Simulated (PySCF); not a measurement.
# C₈H₁₀N₂: vibronic structure

Wanted: vibronic structure for C₈H₁₀N₂ (`C#CCN1CCC(C=C)=N1`).

Computed with PySCF 2.14.0 and routines of our own; the level stands in each step. Atoms count from 0.

### Step 1. The starting structure

20 atoms, charge 0, multiplicity 1; geometry from: GFN2-xTB.

### Step 2. Vibronic structure: TDA HF/def2-SV(P)

The job: settings as JSON, then the geometry in Å.

```
{"job": {"kind": "vib", "xc": "HF", "basis": "def2-SV(P)", "tda": true}, "charge": 0, "multiplicity": 1}
C      4.144404     0.687193    -0.845705
C      3.272753     0.323155    -0.111557
C      2.192596    -0.134005     0.745032
N      0.914138     0.121856     0.138417
C      0.507179    -0.575037    -1.082375
C     -1.018187    -0.418975    -1.067097
C     -1.236111     0.174628     0.317805
C     -2.507503     0.477499     0.900606
C     -3.682893     0.273832     0.306009
N     -0.125233     0.411795     0.923267
H      4.919807     1.014893    -1.471576
H      2.333751    -1.209957     0.952637
H      2.214241     0.412151     1.692500
H      0.822113    -1.626965    -1.040412
H      0.984175    -0.105356    -1.945744
H     -1.546444    -1.365218    -1.187168
H     -1.366763     0.272894    -1.835666
H     -2.459019     0.898173     1.895410
H     -3.758324    -0.140348    -0.685057
H     -4.609825     0.518470     0.794011
```

Method: TDA HF/def2-SV(P) vertical-gradient vibronic structure (displaced harmonic oscillators, Condon), gas phase.

Launch:

```bash
OMP_NUM_THREADS=1 python excited_run.py task.json out
```

This one command runs all jobs of the session in turn.

Output:

```text
final grid: 76400 points
cycle   1  E = -417.0431765240  dE =  2.794e+00  |g| = 6.187e-01  |ddm| = 4.798e+00
cycle   2  E = -417.1672860846  dE = -1.241e-01  |g| = 2.643e-01  |ddm| = 1.102e+00
cycle   3  E = -417.1841784169  dE = -1.689e-02  |g| = 1.077e-01  |ddm| = 4.261e-01
cycle   4  E = -417.1879619246  dE = -3.784e-03  |g| = 3.349e-02  |ddm| = 2.097e-01
cycle   5  E = -417.1882993970  dE = -3.375e-04  |g| = 9.161e-03  |ddm| = 4.677e-02
cycle   6  E = -417.1883460323  dE = -4.664e-05  |g| = 3.616e-03  |ddm| = 2.117e-02
cycle   7  E = -417.1883548633  dE = -8.831e-06  |g| = 1.167e-03  |ddm| = 8.850e-03
cycle   8  E = -417.1883557195  dE = -8.562e-07  |g| = 2.987e-04  |ddm| = 3.168e-03
cycle   9  E = -417.1883557758  dE = -5.629e-08  |g| = 1.286e-04  |ddm| = 8.159e-04
cycle  10  E = -417.1883557867  dE = -1.086e-08  |g| = 6.062e-05  |ddm| = 2.821e-04
cycle  11  E = -417.1883557899  dE = -3.238e-09  |g| = 2.916e-05  |ddm| = 1.431e-04
cycle  12  E = -417.1883557911  dE = -1.175e-09  |g| = 1.346e-05  |ddm| = 8.877e-05
cycle  13  E = -417.1883557913  dE = -2.648e-10  |g| = 4.848e-06  |ddm| = 4.702e-05
converged SCF energy = -417.1883557913

Singlet excitations (eV, f): 5.746 (0.9660)  6.646 (0.0003)  6.746 (0.0210)  7.083 (0.0004)  7.144 (0.0016)  7.954 (0.0222)

State S1  5.7458 eV  f = 0.96602  H->L 0.90
  relaxed dipole 3.623 D, largest gradient of the excitation energy 0.1413 Eh/bohr
  mode    cm-1        S   lambda/meV  Raman
   42   1613.3    2.0677     413.6   1.000
   43   1649.8    0.5167     105.7   0.261
    6    195.2    3.9100      94.6   0.028
    2     68.3    7.7779      65.9   0.007
    4    139.2    2.3999      41.4   0.009
   14    630.9    0.3302      25.8   0.024
   37   1366.1    0.1123      19.0   0.039
   31   1198.8    0.1249      18.6   0.033
   30   1188.7    0.1256      18.5   0.033
    7    275.1    0.5261      17.9   0.007
    8    289.6    0.4745      17.0   0.007
   35   1301.2    0.0803      13.0   0.025
  reorganisation energy 0.9499 eV, total S 20.120, 0-0 4.7959 eV

State S3  6.7456 eV  f = 0.02101  H-4->L 0.76, H-4->L+10 0.10
  relaxed dipole 3.243 D, largest gradient of the excitation energy 0.1606 Eh/bohr
  mode    cm-1        S   lambda/meV  Raman
   42   1613.3    0.9802     196.1   1.000
   10    392.7    1.9254      93.7   0.116
   14    630.9    1.1235      87.9   0.175
   17    715.1    0.8329      73.8   0.167
   36   1324.2    0.4094      67.2   0.281
   37   1366.1    0.3870      65.5   0.283
   20    894.7    0.3727      41.3   0.117
   39   1423.2    0.2257      39.8   0.179
   12    520.2    0.5763      37.2   0.061
   43   1649.8    0.1459      29.8   0.156
   33   1246.8    0.1854      28.7   0.113
    7    275.1    0.5535      18.9   0.016
  reorganisation energy 0.8745 eV, total S 10.812, 0-0 5.8710 eV
  absorption maximum 6.687 eV, width 0.806 eV

State S6  7.9536 eV  f = 0.02219  H->L+1 0.87
  relaxed dipole 3.685 D, largest gradient of the excitation energy 0.0939 Eh/bohr
  mode    cm-1        S   lambda/meV  Raman
    6    195.2   11.4923     278.2   0.233
    7    275.1    6.4555     220.2   0.260
    4    139.2   11.0572     190.8   0.114
   42   1613.3    0.7218     144.4   1.000
   35   1301.2    0.5165      83.3   0.465
    8    289.6    1.6005      57.5   0.071
   29   1134.3    0.3968      55.8   0.272
   22    947.9    0.2980      35.0   0.143
   32   1232.2    0.2181      33.3   0.176
   11    478.8    0.4810      28.6   0.059
   12    520.2    0.4279      27.6   0.062
   41   1491.7    0.1472      27.2   0.174
  reorganisation energy 1.4032 eV, total S 37.015, 0-0 6.5504 eV

State T1  2.3501 eV  f = 0.00000  H->L 0.79
  relaxed dipole 2.229 D, largest gradient of the excitation energy 0.1778 Eh/bohr
  mode    cm-1        S   lambda/meV  Raman
   42   1613.3    3.1632     632.7   1.000
   43   1649.8    1.2938     264.7   0.428
    6    195.2    1.7344      42.0   0.008
    2     68.3    3.9256      33.2   0.002
   31   1198.8    0.1276      19.0   0.022
   14    630.9    0.2130      16.7   0.010
   37   1366.1    0.0957      16.2   0.022
   30   1188.7    0.1090      16.1   0.019
   34   1264.1    0.0934      14.6   0.018
    8    289.6    0.2901      10.4   0.003
   33   1246.8    0.0553       8.5   0.010
    7    275.1    0.2226       7.6   0.002
  reorganisation energy 1.1481 eV, total S 12.648, 0-0 1.2020 eV
```

Run time: 29 s. Hardware: 1 thread of Arm Neoverse V1, shared host; peak memory 0.73 GiB.

Orbitals, density, ELF and potential are computed afterwards from the orbital file.

Frontier orbitals at HF/def2-SV(P), with the share of their density that lies nearest to each atom:

| orbital | energy (eV) | lies on |
| --- | --- | --- |
| HOMO | -7.94 | N3 29 %; C6, C8 about 16 % each; N9 15 % |
| LUMO | 3.09 | N9 24 %; C7, C8 about 17 % each; C6 14 % |

ELF in a plane through or near 12 of the atoms.

Ten even steps from ' ' (0.00) to '@' (1.00):
```
                                                        
                                                        
                                                        
                                                        
                    ::**--      ..                      
                    ##@@@@....++++..    --::            
            ::--    %%@@@@++++**##--  --@@@@            
        ..--++**==  ::%%****%%::--::  @@@@@@::          
        --++**%%##::  --==++##==##::  %%@@%%..          
        ==****%%##==  ++%%==..%%%%--  ++****==::        
        ==**%%++++%%--****++----%%%%==%%++@@@@@@==      
        --**%%**::@@==%%--%%==%%..@@==%%++@@@@@@++      
        --++****####==++--++++##--**::++--##@@@@::      
          ::--::..##@@==..@@@@##  **@@@@    --::        
                  @@@@##  %%@@##  ##@@@@::              
                  @@@@**  ==**::  ++@@@@..              
                  ==**..            ==::                
                                                        
                                                        
                                                        
```
The map spans 15.3 Å across and 9.3 Å up, centred on the molecule. Atoms in the plane (x, y in Å): C1 (-3.3, -0.4), N3 (-0.9, -0.4), C5 (0.9, 1.1), C6 (1.3, -0.4), C7 (2.6, -0.9), C8 (3.7, -0.2), N9 (0.2, -1.1), H12 (-2.0, -2.1), H14 (-1.2, 1.7), H17 (2.6, -2.0), H18 (3.7, 0.9), H19 (4.7, -0.6).

log10 of the density (e/Å³) in the same plane.

Values, 10 rows by 14 columns:
```
-4.0 -4.0 -4.0 -4.0 -4.0 -4.0 -4.0 -4.0 -4.0 -4.0 -4.0 -4.0 -4.0 -4.0
-4.0 -4.0 -4.0 -4.0 -4.0 -3.7 -3.3 -3.4 -3.2 -4.0 -4.0 -4.0 -4.0 -4.0
-4.0 -4.0 -4.0 -3.6 -3.6 -2.2 -1.6 -1.9 -1.6 -2.7 -3.3 -3.9 -4.0 -4.0
-4.0 -3.8 -2.4 -1.8 -2.0 -1.0  0.1 -0.4 -0.1 -1.7 -1.1 -2.3 -4.0 -4.0
-4.0 -3.0 -1.2 -0.4 -0.7 -1.2  0.1  0.0  0.1 -1.2  0.3 -1.3 -2.8 -4.0
-4.0 -3.0 -1.2  0.0  1.2 -0.3  1.4 -0.1  1.8  0.0  1.1 -0.2 -2.0 -4.0
-4.0 -3.5 -1.8 -0.8 -0.2  0.0 -0.1  1.4 -0.2  0.6 -0.5 -0.7 -2.2 -4.0
-4.0 -4.0 -3.1 -2.2 -1.4 -0.1 -1.3 -0.5 -1.5 -0.2 -1.5 -2.6 -3.6 -4.0
-4.0 -4.0 -4.0 -4.0 -2.7 -1.9 -2.7 -2.5 -2.9 -2.0 -2.8 -4.0 -4.0 -4.0
-4.0 -4.0 -4.0 -4.0 -4.0 -4.0 -4.0 -4.0 -4.0 -4.0 -4.0 -4.0 -4.0 -4.0
```
The map spans 15.3 Å across and 9.3 Å up, centred on the molecule. Atoms in the plane (x, y in Å): C1 (-3.3, -0.4), N3 (-0.9, -0.4), C5 (0.9, 1.1), C6 (1.3, -0.4), C7 (2.6, -0.9), C8 (3.7, -0.2), N9 (0.2, -1.1), H12 (-2.0, -2.1), H14 (-1.2, 1.7), H17 (2.6, -2.0), H18 (3.7, 0.9), H19 (4.7, -0.6).

On the surface of density 0.002 e/bohr³ the electrostatic potential runs from -1.52 V near N9 to 1.25 V near H10.

### Step 3. Vibronic structure (C8H10N2 (triplet)): BLYP/def2-SV(P)

Settings changed since step 2:

```diff
@@ -1,2 +1,2 @@
-{"job": {"kind": "vib", "xc": "HF", "basis": "def2-SV(P)", "tda": true}, "charge": 0, "multiplicity": 1}
+{"job": {"kind": "vib", "xc": "BLYP", "basis": "def2-SV(P)", "tda": true, "nstates": 10, "nbright": 3, "scf": {"max_cycle": 51}, "maxiter": 30}, "charge": 0, "multiplicity": 3}
 C      4.144404     0.687193    -0.845705
```

With the program's defaults for keys left out, this is: BLYP/def2-SV(P).

Output:

```text
NotImplementedError: this response code serves closed shells only; the SCF ended at -419.62483350 Eh with <S^2> = 2.0058
```

Wall time 29 s (1 thread of Arm Neoverse V1, shared host); peak memory 0.54 GiB.

Why it failed: The input makes an open shell, and this response code serves closed shells alone. 

### Step 4. Outcome

| quantity | value |
| --- | --- |
| S1: vertical, reorganisation, 0-0, total S (step 2, TDA HF/def2-SV(P), modes from GFN2-xTB) | 5.75, 0.95, 4.80 eV; 20.1 |
| S3: vertical, reorganisation, 0-0, total S (step 2, TDA HF/def2-SV(P), modes from GFN2-xTB) | 6.75, 0.87, 5.87 eV; 10.8 |
| S6: vertical, reorganisation, 0-0, total S (step 2, TDA HF/def2-SV(P), modes from GFN2-xTB) | 7.95, 1.40, 6.55 eV; 37.0 |
| potential on the surface of density 0.002 e/bohr³, 1st and 99th percentile | -1.52 V and 1.25 V |
| runs | 1 failed, 0 ended on unsound input |

**Reading.** In step 2 the harmonic model is doubtful. Where the total S runs above about 15, the geometry moves far on excitation and the harmonic model is stretched, so its 0-0 value is in doubt. The vibronic model keeps the ground-state modes (from xTB) and shifts them along the gradient alone, so it can miss much of the relaxation that a full optimisation finds.
